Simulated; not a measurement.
**HfTe2W2: what a guessed cell relaxes into**

Where does this trial cell of HfTe2W2 go when cell and atoms are let free?

Program: an electronic-structure code. Level of theory: DFT PBE, scalar-relativistic, plane waves, PAW. These are calculated values, not measurements.

## (1) The structure to begin with

It takes space group P6/mmm (No. 191, hexagonal). Conventional cell: a = 4.558 Å, b = 4.558 Å, c = 7.080 Å, α = 90.00°, β = 90.00°, γ = 120.00°. Around Hf (site symmetry 6/mmm) lie 2 W at 2.46 Å. Te (site symmetry -6m2) is surrounded by 3 Te at 2.63 Å and 6 W at 2.84 Å. W (site symmetry 6mm) has 1 W at 2.16 Å and 1 Hf at 2.46 Å and 6 Te at 2.84 Å as nearest neighbours.

Coordinates:

```
Hf Te W
1.0
     4.55768    0.00000    0.00000
    -2.27884    3.94707    0.00000
     0.00000    0.00000    7.07964
Hf Te W
1 2 2
Direct
  0.00000 0.00000 0.50000
  0.33333 0.66667 0.00000
  0.66667 0.33333 0.00000
  0.00000 0.00000 0.15273
  0.00000 0.00000 0.84727
```

The cell is invented: random cell by space group and Wyckoff sites (P6/mmm, No. 191). Lengths come from tabulated atomic sizes and are only a guess.

## (2) A first look at the guess

Contents of input.yaml:

```yaml
crystal:
  lattice:
    - [4.55768312, 0.0, 0.0]
    - [-2.27884156, 3.94706937, 0.0]
    - [0.0, 0.0, 7.07963892]
  atoms:
    - { symbol: Hf, position: [0.0, 0.0, 0.5] }
    - { symbol: Te, position: [0.33333333, 0.66666667, 0.0] }
    - { symbol: Te, position: [0.66666667, 0.33333333, 0.0] }
    - { symbol: W, position: [0.0, 0.0, 0.15272512] }
    - { symbol: W, position: [0.0, 0.0, 0.84727488] }
basis:
  ecutwfc: 420
kpoints:
  mp_grid: { grid: [6, 6, 4] }
hamiltonian:
  xc: pbe
scf:
  occupations: { method: gaussian, width: 0.1 }
  lower_state_search: "off"
output:
  forces: true
  stress: true
  eigenvalues: true
```

Launch:

```console
$ dft run input.yaml --threads 1 --pin off --max-ram 2560MiB --backend cpu --events-out ev --progress --plain --runs-dir out
```

The log of the run, cut to the lines that bear on the results:

```text
[...]
SCF converged after 8 iterations
Free energy (F): -50437.442310 eV
[...]
E sigma→0 (E₀):  -50437.425483 eV
Entropy (-TS):   -0.033654 eV (-6.731 meV/atom)
Fermi energy:    14.156287 eV
[...]
--- Forces (eV/Å), atoms counted from 1 ---
  atom   1  Hf     0.00000000     0.00000000     0.00000000
  atom   2  Te     0.00000000     0.00000000     0.00000000
  atom   3  Te    -0.00000000    -0.00000000     0.00000000
  atom   4  W     -0.00000000     0.00000000     6.90363867
  atom   5  W      0.00000000    -0.00000000    -6.90363867
[...]
--- Stress (GPa, compression-positive) ---
       29.816662       0.000000      -0.000000
       -0.000000      29.816662      -0.000000
       -0.000000      -0.000000      25.785216
  P = ⅓ Tr σ = 28.4728 GPa (284.728 kbar)
--- Band table (eV; the first three rows and the last of 21) ---
[...]
```

Wall time 7.6 s (1 thread of Intel Xeon Platinum 8259CL at 2.50GHz (Skylake/Cascade Lake), shared host); peak memory 0.52 GiB.

From the probe: pressure 28.5 GPa, largest force 6.90 eV/Å, gap on this mesh none (metal). A cheap, loose relaxation comes first.

## (3) Coarse relaxation

Changes to input.yaml since step 2:

```diff
@@ -24 +24,6 @@
   eigenvalues: true
+relax:
+  adjacent_minimum: "off"
+  f_tol: 0.04
+  max_steps: 70
+  cell: { stress_tol: 0.4 }
```

Launch:

```console
$ dft run input.yaml --threads 1 --pin off --max-ram 2560MiB --backend cpu --events-out ev --progress --plain --runs-dir out
```

The log of the run:

```text
Warning: RAYON_NUM_THREADS=1 ignored (pool sized by the plan → 1); use --threads N
Engine: dft, x86_64-unknown-linux-gnu
Pseudopotentials: kind: paw
Pseudopotential: Hf, paw, valence charge 26, recommended cutoff 420 eV (normal), Hf.paw
Pseudopotential: Te, paw, valence charge 16, recommended cutoff 420 eV (normal), Te.paw
Pseudopotential: W, paw, valence charge 14, recommended cutoff 420 eV (normal), W.paw
Functional definition: PBE
  parameter kappa = 0.804
  parameter beta = 0.06672455060314922
  exchange = pbe_x(kappa = kappa, mu = beta*pi^2/3)
  correlation = pbe_c(beta = beta)
Crystal: 5 atoms, lattice volume = 127.359 Å³
Basis set: ecut = 420 eV, 2489 PW (Γ), exchange–correlation on 64×64×96 points (8 copies of the dense FFT grid, shifted against one another)
Bands: 52, of which v1, the nominal top of the filled ones, is band 43 counted from 1 (42 counted from 0)
Symmetry: 24 space group operations
Space group: P6/mmm (ITA 191), of the structure as read, at distance tolerance 5.0e-5 Å
k-points: 21 of 144
Non-local potential: Hf, projectors of the file, l = 0: 3, l = 1: 2, l = 2: 2, l = 3: 3
Non-local potential: Te, projectors of the file, l = 0: 2, l = 1: 2, l = 2: 2, l = 3: 2
Non-local potential: W, projectors of the file, l = 0: 3, l = 1: 2, l = 2: 2, l = 3: 1
PAW form: soft (Blöchl's): semilocal exchange-correlation on the pseudo side does not see the compensation charge
PAW one-centre angular grid: Hf, 590 points (default); XC on 64 Gauss nodes
PAW one-centre angular grid: Te, 590 points (default); XC on 64 Gauss nodes
PAW one-centre angular grid: W, 590 points (default); XC on 64 Gauss nodes
Initial density: superposition of atomic densities (neutral atoms: chi_scale 0, normalization atom), corrected by the library's trained network
Initial wavefunctions: pseudopotential atomic-orbital guess
Functional: x = pbe(κ = 0.804, μ = 0.2195149727645171), c = pbe(β = 0.06672455060314922)
SCF iter   1: F=—  HF=-50437.493741 eV  |F-HF|=—  |Δ(HF+E_count)|=         —  Δρ=1.04e-2  dr2=3.29e-1  ethr=1.77e-3  ⟨swp⟩=7.2  Hψ=4221  notcnv=0
preconditioner: auto → LDOS  [metal: Δε(μ)=0.058 eV  Ē_g=9.282 eV  σ=0.100 eV  W_gap=0.31  n_scr=34 (ndim 8)  ℏωp=21.3 eV  f_vac=0.043  D(μ)=6.85/eV (n_scr^D=66)  β→1.0]
SCF iter   2: F=—  HF=-50437.447171 eV  |F-HF|=—  |Δ(HF+E_count)|=   4.66e-2  Δρ=4.05e-3  dr2=1.97e-2  ethr=3.83e-4  ⟨swp⟩=2.0  Hψ=1551  notcnv=0  defer=43
SCF iter   3: F=—  HF=-50437.444056 eV  |F-HF|=—  |Δ(HF+E_count)|=   3.12e-3  Δρ=1.69e-3  dr2=5.74e-3  ethr=2.29e-5  ⟨swp⟩=2.0  Hψ=1940  notcnv=0  defer=43
SCF iter   4: F=—  HF=-50437.442456 eV  |F-HF|=—  |Δ(HF+E_count)|=   1.60e-3  Δρ=4.69e-4  dr2=3.98e-4  ethr=6.67e-6  ⟨swp⟩=2.0  Hψ=1908  notcnv=0  defer=43
SCF iter   5: F=—  HF=-50437.442379 eV  |F-HF|=—  |Δ(HF+E_count)|=   7.71e-5  Δρ=2.31e-4  dr2=1.90e-4  ethr=4.63e-7  ⟨swp⟩=2.0  Hψ=1911  notcnv=0  defer=43
SCF iter   6: F=—  HF=-50437.442329 eV  |F-HF|=—  |Δ(HF+E_count)|=   4.93e-5  Δρ=9.22e-5  dr2=2.91e-5  ethr=2.21e-7  ⟨swp⟩=2.0  Hψ=1531  notcnv=0  defer=43
SCF iter   7: F=—  HF=-50437.442310 eV  |F-HF|=—  |Δ(HF+E_count)|=   1.92e-5  Δρ=2.47e-5  dr2=1.12e-6  ethr=3.38e-8  ⟨swp⟩=2.0  Hψ=1491  notcnv=0  defer=44
SCF iter   8: F=-50437.442310 eV  HF=-50437.442310 eV  |F-HF|=4.46e-8  |Δ(HF+E_count)|=   2.49e-7  Δρ=6.69e-6  dr2=9.36e-8  ethr=1.16e-10  ⟨swp⟩=9.5  Hψ=5355  notcnv=0
SCF 1 converged in 8 iterations: F = -50437.442310 eV  dr2 = 9.36e-8
relax step   1: F+E_penalty+E_count = -50437.44230979 eV  Δ(F+E_penalty+E_count) = +0.000e0 eV  max|allowed force component| = 6.904e0 eV/Å  Δτ_max = 0.0000 Å  P = +28.473 GPa  Ω = 127.359 Å³  (8 SCF iters, dr2 threshold 1.00e-7 eV, accepted)
Crystal: 5 atoms, lattice volume = 143.791 Å³
Basis set: ecut = 420 eV, 2791 PW (Γ), exchange–correlation on 64×64×96 points (8 copies of the dense FFT grid, shifted against one another)
Initial density: handed on by an earlier stage of this run
Initial wavefunctions: those handed on with the density
iter 1 solved again at ethr=1.44e-3 eV; its pass at ethr=3.10e-3 eV (dr2=1.24e0 eV) is discarded
SCF iter   1: F=—  HF=-50440.097499 eV  |F-HF|=—  |Δ(HF+E_count)|=         —  Δρ=1.66e-2  dr2=1.24e0  ethr=1.44e-3  ⟨swp⟩=1.0  Hψ=5740  notcnv=0
preconditioner: auto → LDOS  [metal: Δε(μ)=0.053 eV  Ē_g=8.673 eV  σ=0.100 eV  W_gap=0.29  n_scr=34 (ndim 8)  ℏωp=20.1 eV  f_vac=0.122  D(μ)=5.41/eV (n_scr^D=36)  β→1.0]
SCF iter   2: F=—  HF=-50439.915094 eV  |F-HF|=—  |Δ(HF+E_count)|=   1.82e-1  Δρ=9.87e-3  dr2=4.85e-1  ethr=1.44e-3  ⟨swp⟩=3.3  Hψ=1975  notcnv=0  defer=5
SCF iter   3: F=—  HF=-50439.838517 eV  |F-HF|=—  |Δ(HF+E_count)|=   7.66e-2  Δρ=1.72e-3  dr2=7.88e-3  ethr=5.64e-4  ⟨swp⟩=2.1  Hψ=1579  notcnv=0  defer=41
SCF iter   4: F=—  HF=-50439.839196 eV  |F-HF|=—  |Δ(HF+E_count)|=   6.80e-4  Δρ=8.46e-4  dr2=1.82e-3  ethr=9.16e-6  ⟨swp⟩=2.0  Hψ=1929  notcnv=0  defer=41
SCF iter   5: F=—  HF=-50439.838204 eV  |F-HF|=—  |Δ(HF+E_count)|=   9.93e-4  Δρ=2.99e-4  dr2=1.51e-4  ethr=2.12e-6  ⟨swp⟩=2.0  Hψ=1902  notcnv=0  defer=41
SCF iter   6: F=—  HF=-50439.838191 eV  |F-HF|=—  |Δ(HF+E_count)|=   1.29e-5  Δρ=7.01e-5  dr2=1.27e-5  ethr=1.75e-7  ⟨swp⟩=2.0  Hψ=1858  notcnv=0  defer=41
SCF iter   7: F=—  HF=-50439.838193 eV  |F-HF|=—  |Δ(HF+E_count)|=   2.06e-6  Δρ=2.30e-5  dr2=6.11e-7  ethr=1.48e-8  ⟨swp⟩=2.0  Hψ=1778  notcnv=0  defer=41
SCF iter   8: F=-50439.838193 eV  HF=-50439.838193 eV  |F-HF|=2.23e-8  |Δ(HF+E_count)|=   5.02e-7  Δρ=4.69e-6  dr2=5.46e-8  ethr=5.81e-10  ⟨swp⟩=10.7  Hψ=4927  notcnv=0
SCF 2 converged in 8 iterations: F = -50439.838193 eV  dr2 = 5.46e-8
relax step   2: F+E_penalty+E_count = -50439.83819326 eV  Δ(F+E_penalty+E_count) = -2.396e0 eV  max|allowed force component| = 2.629e-1 eV/Å  Δτ_max = 0.0985 Å  P = +8.434 GPa  Ω = 143.791 Å³  energy of the carried Pulay correction = -4.626e-3 eV  (8 SCF iters, dr2 threshold 5.00e-7 eV, accepted)
Crystal: 5 atoms, lattice volume = 156.002 Å³
Basis set: ecut = 420 eV, 3043 PW (Γ), exchange–correlation on 64×64×96 points (8 copies of the dense FFT grid, shifted against one another)
iter 1 solved again at ethr=1.60e-3 eV; its pass at ethr=3.10e-3 eV (dr2=1.38e0 eV) is discarded
SCF iter   1: F=—  HF=-50440.467442 eV  |F-HF|=—  |Δ(HF+E_count)|=         —  Δρ=1.20e-2  dr2=1.37e0  ethr=1.60e-3  ⟨swp⟩=1.0  Hψ=4978  notcnv=0
preconditioner: auto → LDOS  [metal: Δε(μ)=0.035 eV  Ē_g=8.380 eV  σ=0.100 eV  W_gap=0.19  n_scr=34 (ndim 8)  ℏωp=19.3 eV  f_vac=0.155  D(μ)=8.52/eV (n_scr^D=96)  β→1.0]
SCF iter   2: F=—  HF=-50440.299721 eV  |F-HF|=—  |Δ(HF+E_count)|=   1.68e-1  Δρ=4.13e-3  dr2=3.76e-2  ethr=1.59e-3  ⟨swp⟩=2.3  Hψ=1457  notcnv=0
SCF iter   3: F=—  HF=-50440.306274 eV  |F-HF|=—  |Δ(HF+E_count)|=   6.55e-3  Δρ=2.14e-3  dr2=8.96e-3  ethr=4.37e-5  ⟨swp⟩=2.0  Hψ=2123  notcnv=0  defer=2
SCF iter   4: F=—  HF=-50440.298767 eV  |F-HF|=—  |Δ(HF+E_count)|=   7.51e-3  Δρ=1.20e-3  dr2=4.76e-3  ethr=1.04e-5  ⟨swp⟩=2.0  Hψ=1917  notcnv=0  defer=2
SCF iter   5: F=—  HF=-50440.297976 eV  |F-HF|=—  |Δ(HF+E_count)|=   7.90e-4  Δρ=2.77e-4  dr2=1.52e-4  ethr=5.54e-6  ⟨swp⟩=2.0  Hψ=1900  notcnv=0  defer=2
SCF iter   6: F=—  HF=-50440.297997 eV  |F-HF|=—  |Δ(HF+E_count)|=   2.10e-5  Δρ=7.97e-5  dr2=1.46e-5  ethr=1.77e-7  ⟨swp⟩=2.0  Hψ=1890  notcnv=0  defer=2
SCF iter   7: F=—  HF=-50440.297998 eV  |F-HF|=—  |Δ(HF+E_count)|=   1.13e-6  Δρ=2.04e-5  dr2=1.00e-6  ethr=1.69e-8  ⟨swp⟩=2.0  Hψ=1850  notcnv=0  defer=1
SCF iter   8: F=-50440.297999 eV  HF=-50440.297999 eV  |F-HF|=4.34e-8  |Δ(HF+E_count)|=   4.86e-7  Δρ=6.04e-6  dr2=8.94e-8  ethr=5.81e-10  ⟨swp⟩=11.5  Hψ=5042  notcnv=0
SCF 3 converged in 8 iterations: F = -50440.297999 eV  dr2 = 8.94e-8
relax step   3: F+E_penalty+E_count = -50440.29799887 eV  Δ(F+E_penalty+E_count) = -4.598e-1 eV  max|allowed force component| = 6.074e-2 eV/Å  Δτ_max = 0.0253 Å  P = +2.064 GPa  Ω = 156.002 Å³  energy of the carried Pulay correction = -7.719e-3 eV  (8 SCF iters, dr2 threshold 5.00e-7 eV, accepted)
[... 12 lines left out ...]
relax step   4: F+E_penalty+E_count = -50440.38095580 eV  Δ(F+E_penalty+E_count) = -8.296e-2 eV  max|allowed force component| = 5.792e-2 eV/Å  Δτ_max = 0.0057 Å  P = +0.449 GPa  Ω = 161.062 Å³  energy of the carried Pulay correction = -8.925e-3 eV  (7 SCF iters, dr2 threshold 5.00e-7 eV, accepted)
[... 11 lines left out ...]
relax step   5: F+E_penalty+E_count = -50440.38656710 eV  Δ(F+E_penalty+E_count) = -5.611e-3 eV  max|allowed force component| = 4.067e-2 eV/Å  Δτ_max = 0.0039 Å  P = +0.005 GPa  Ω = 163.025 Å³  energy of the carried Pulay correction = -9.381e-3 eV  (6 SCF iters, dr2 threshold 5.00e-7 eV, accepted)
[... 9 lines left out ...]
relax step   6: F+E_penalty+E_count = -50440.38674121 eV  Δ(F+E_penalty+E_count) = -1.741e-4 eV  max|allowed force component| = 8.062e-3 eV/Å  Δτ_max = 0.0009 Å  P = +0.005 GPa  Ω = 162.884 Å³  energy of the carried Pulay correction = -9.349e-3 eV  (5 SCF iters, dr2 threshold 1.03e-7 eV, accepted)
Basis set: ecut = 420 eV, 3187 PW (Γ), exchange–correlation on 72×72×100 points (8 copies of the dense FFT grid, shifted against one another)
Initial wavefunctions: pseudopotential atomic-orbital guess (no wavefunctions were taken with the density)
iter 1 solved again at ethr=6.24e-7 eV; its pass at ethr=3.10e-3 eV (dr2=5.37e-4 eV) is discarded
SCF iter   1: F=—  HF=-50440.397510 eV  |F-HF|=—  |Δ(HF+E_count)|=         —  Δρ=4.30e-4  dr2=1.86e-5  ethr=6.24e-7  ⟨swp⟩=3.3  Hψ=6672  notcnv=0
preconditioner: auto → LDOS  [metal: Δε(μ)=0.044 eV  Ē_g=8.325 eV  σ=0.100 eV  W_gap=0.24  n_scr=34 (ndim 8)  ℏωp=18.9 eV  f_vac=0.165  D(μ)=7.41/eV (n_scr^D=60)  β→1.0]
SCF iter   2: F=—  HF=-50440.400331 eV  |F-HF|=—  |Δ(HF+E_count)|=   2.82e-3  Δρ=2.17e-4  dr2=1.12e-4  ethr=2.16e-8  ⟨swp⟩=3.0  Hψ=2354  notcnv=0
SCF iter   3: F=—  HF=-50440.400218 eV  |F-HF|=—  |Δ(HF+E_count)|=   1.13e-4  Δρ=5.02e-5  dr2=3.18e-6  ethr=2.16e-8  ⟨swp⟩=3.0  Hψ=2127  notcnv=0
SCF iter   4: F=—  HF=-50440.400194 eV  |F-HF|=—  |Δ(HF+E_count)|=   2.36e-5  Δρ=6.48e-6  dr2=1.68e-7  ethr=3.70e-9  ⟨swp⟩=2.0  Hψ=1946  notcnv=0
SCF iter   5: F=—  HF=-50440.400194 eV  |F-HF|=—  |Δ(HF+E_count)|=   7.20e-9  Δρ=3.30e-6  dr2=2.77e-8  ethr=1.95e-10  ⟨swp⟩=2.0  Hψ=1365  notcnv=0
SCF iter   6: F=—  HF=-50440.400194 eV  |F-HF|=—  |Δ(HF+E_count)|=   1.06e-8  Δρ=9.77e-7  dr2=3.69e-9  ethr=3.22e-11  ⟨swp⟩=2.0  Hψ=1963  notcnv=0
SCF iter   7: F=-50440.400194 eV  HF=-50440.400194 eV  |F-HF|=5.09e-11  |Δ(HF+E_count)|=   2.31e-9  Δρ=3.86e-7  dr2=3.05e-10  ethr=3.72e-12  ⟨swp⟩=5.7  Hψ=3758  notcnv=0
SCF 7 converged in 7 iterations: F = -50440.400194 eV  dr2 = 3.05e-10
relax step   7: F+E_penalty+E_count = -50440.40019398 eV  Δ(F+E_penalty+E_count) = -1.345e-2 eV  max|allowed force component| = 1.059e-2 eV/Å  Δτ_max = 0.0000 Å  P = +0.122 GPa  Ω = 162.884 Å³  stress off target by 1.70e-1 GPa  SCF on the basis re-selected at this cell (its energy is not comparable with the rows above)  (7 SCF iters)
basis re-selected at this cell: Δ(F+E_penalty+E_count) = -1.345e-2 eV, ΔP = +0.117 GPa vs the last step (what re-selecting the basis moved, of the pressure what is left beyond the Pulay correction that the steps carried, after the strain that the cell walked since its last selection, with what the two solves' SCF thresholds leave and, on support functions, any second-order correction that the steps lacked; it is no measure of the basis error at this ecutwfc). The dense FFT grid was sized anew with the basis: this SCF ran on 36×36×50 points, the steps before it on 32×32×48, so part of this shift can come from that change (see relax.cell in the input reference). This SCF's stress stands 1.70e-1 GPa from its target on what of the cell is left free (relax.cell.stress_tol is 4.00e-1 GPa) and its largest allowed force component is 1.06e-2 eV/Å (relax.f_tol is 4.00e-2 eV/Å): within both
SCF converged after 7 iterations
Free energy (F): -50440.400194 eV
Harris-Foulkes:  -50440.400194 eV  (|F-HF|=5.09e-11)
Internal energy: -50440.363158 eV  (E = F + TS)
E sigma→0 (E₀):  -50440.381676 eV
Entropy (-TS):   -0.037036 eV (-7.407 meV/atom)
Fermi energy:    10.139042 eV
--- Per-component energies (eV) ---
  E_band       = -1242.840025
  E_kinetic    = 1684.686208
  E_local      = -13451.138308  (includes V_loc(G=0)·N_el)
  E_nonlocal   = -1855.315881
  E_hartree    = 6456.807494
  E_xc         = -1076.128949
  E_vxc        = -943.562322  (∫ρ·V_xc dr)
  E_paw        = -33379.796001  (= ΣΔE_a)
  E_vpaw       = 408.875201  (= ΣTr[D̂ρ^β])
  E_aug_tail   = -0.000502  (compensation charges beyond the density's cutoff)
  E_ewald      = -8819.477219
  E_smearing   = -0.037036  (= −TS)
  E_closure    = -0.000000  (closes the sum)
  Σ components = -50440.400194   (vs F -50440.400194, Δ=0.00e0)
--- Forces (eV/Å), atoms counted from 1 ---
  atom   1  Hf     0.00000000     0.00000000     0.00000000
  atom   2  Te     0.00000000     0.00000000    -0.00000000
  atom   3  Te     0.00000000    -0.00000000     0.00000000
  atom   4  W     -0.00000000    -0.00000000     0.01058647
  atom   5  W      0.00000000     0.00000000    -0.01058647
  max |Σ_I F_I| component: 4.63e-18 eV/Å
--- Stress (GPa, compression-positive) ---
        0.169603       0.000000      -0.000000
        0.000000       0.169603       0.000000
       -0.000000       0.000000       0.027233
  P = ⅓ Tr σ = 0.1221 GPa (1.221 kbar)
--- Band table (eV; the first three rows and the last of 21) ---
  k-point 0: bands = ["-63.8383", "-63.6778", "-52.4496", "-28.7977", "-28.2126", "-28.2126", "-28.0104", "-28.0104", "-27.8257", "-27.8257", "-27.7585", "-27.7585", "-27.6980", "-27.6980", "-27.6885", "-27.6604", "-27.6604", "-27.6241", "-27.4123", "-21.2333", "-21.2333", "-20.8049", "-4.0489", "-2.5756", "-2.5750", "-2.3996", "-2.3996", "-2.3471", "-2.3471", "-2.3405", "0.7620", "4.1731", "4.1731", "4.8005", "5.5760", "6.2734", "6.2734", "8.0261", "9.2232", "9.2232", "9.7334", "9.8159", "9.8159", "10.3946", "10.3946", "10.8622", "10.8622", "11.2047", "12.1283", "12.1283", "12.5813", "13.1204"]
  k-point 1: bands = ["-63.8381", "-63.6780", "-52.4495", "-28.8334", "-28.2121", "-28.2121", "-28.0109", "-28.0109", "-27.8257", "-27.8257", "-27.7585", "-27.7585", "-27.6980", "-27.6980", "-27.6885", "-27.6604", "-27.6604", "-27.6241", "-27.3595", "-21.2332", "-21.2332", "-20.8314", "-4.0462", "-2.5756", "-2.5750", "-2.3996", "-2.3996", "-2.3467", "-2.3467", "-2.3437", "0.7622", "4.1759", "4.1759", "4.6673", "6.2017", "6.2017", "6.2207", "8.3560", "9.2160", "9.2160", "9.6665", "9.6665", "9.7215", "10.4405", "10.7641", "10.7641", "11.0974", "11.1448", "11.1448", "12.0247", "12.0247", "13.0367"]
  k-point 2: bands = ["-63.8380", "-63.6781", "-52.4495", "-28.8669", "-28.2117", "-28.2117", "-28.0115", "-28.0115", "-27.8257", "-27.8257", "-27.7584", "-27.7584", "-27.6980", "-27.6980", "-27.6886", "-27.6604", "-27.6604", "-27.6241", "-27.3088", "-21.2331", "-21.2331", "-20.8580", "-4.0435", "-2.5756", "-2.5750", "-2.3996", "-2.3996", "-2.3468", "-2.3464", "-2.3464", "0.7625", "4.1788", "4.1788", "4.5756", "6.1349", "6.1349", "7.5784", "8.0272", "9.2116", "9.2116", "9.5531", "9.5531", "9.7098", "9.8524", "9.8601", "11.2318", "11.2318", "11.4960", "11.4960", "11.8169", "11.8169", "13.0305"]
  k-point 20: bands = ["-63.8380", "-63.6781", "-52.4495", "-28.8671", "-28.2030", "-28.2030", "-28.0106", "-28.0106", "-27.8584", "-27.8056", "-27.8056", "-27.7366", "-27.7019", "-27.6772", "-27.6772", "-27.6641", "-27.6466", "-27.6466", "-27.3081", "-21.2342", "-21.2342", "-20.8578", "-2.5756", "-2.5753", "-2.4003", "-2.4003", "-2.3469", "-2.3465", "-2.3465", "-2.3222", "-2.3222", "2.6870", "6.3871", "6.3871", "6.7713", "6.7713", "7.7855", "7.8281", "8.1414", "8.1414", "9.4149", "10.5491", "10.5491", "10.6865", "10.6865", "10.8029", "10.8375", "10.8375", "11.7218", "12.0792", "12.0792", "12.7445"]
--- Relaxed structure (6 steps of the walk, 6 accepted, 1 SCFs on fresh bases) ---
  F+E_penalty+E_count = -50440.40019398 eV   max|allowed force component| = 1.059e-2 eV/Å   (the final SCF, on the basis selected at the relaxed cell)
  cell:  # Å, volume = 162.8840 Å³
    - [5.073086408309493, -2.791437643155688e-33, 1.1721857290595174e-34]
    - [-2.5365432041547464, 4.393421705189577, -2.8758267881293078e-33]
    - [1.820804888020994e-34, -5.053086433422603e-33, 7.308080289297357]
  atoms:
    - { symbol: Hf, position: [9.061242903019672e-34, 2.5860778607489814e-34, 0.5] }
    - { symbol: Te, position: [0.33333333333333326, 0.6666666666666665, 3.0628742079560873e-21] }
    - { symbol: Te, position: [0.6666666666666666, 0.33333333333333326, 3.062874207956087e-21] }
    - { symbol: W, position: [1.2205843638858285e-33, 3.6636103027277233e-34, 0.1618335950116919] }
    - { symbol: W, position: [9.603501137475663e-34, -1.541074700037523e-34, 0.8381664049883081] }
```

Run time: 71 s. Hardware: 1 thread of Intel Xeon Platinum 8259CL at 2.50GHz (Skylake/Cascade Lake), shared host; peak memory 0.58 GiB.

The steps of the relaxation:

| step | energy from step 1 (eV/cell) | largest force component (eV/Å) | pressure (GPa) | volume (Å³) |
| --- | --- | --- | --- | --- |
| 1 | 0.0000 | 6.9036 | 28.47 | 127.36 |
| 2 | -2.3959 | 0.2629 | 8.43 | 143.79 |
| 3 | -2.8557 | 0.0607 | 2.06 | 156.00 |
| 4 | -2.9386 | 0.0579 | 0.45 | 161.06 |
| 5 | -2.9443 | 0.0407 | 0.01 | 163.02 |
| 6 | -2.9444 | 0.0081 | 0.00 | 162.88 |
| 7 | -2.9579 | 0.0106 | 0.12 | 162.88 |

Step 1 is the start. Step 7 repeats the geometry before it on a plane-wave basis chosen anew for that cell, so its energy need not be comparable with the rows above.

|  | before | after | change |
| --- | --- | --- | --- |
| a (Å) | 4.558 | 5.073 | +11.3 % |
| b (Å) | 4.558 | 5.073 | +11.3 % |
| c (Å) | 7.080 | 7.308 | +3.2 % |
| volume (Å³/atom) | 25.47 | 32.58 | +27.9 % |
| shortest distance (Å) | 2.162 | 2.365 | +9.4 % |
| space group (0.01 Å) | P6/mmm | P6/mmm | same |

The run keeps the 24 symmetry operations of the start, so it could not have lowered the symmetry.

(Continued in part 2 of 2.)
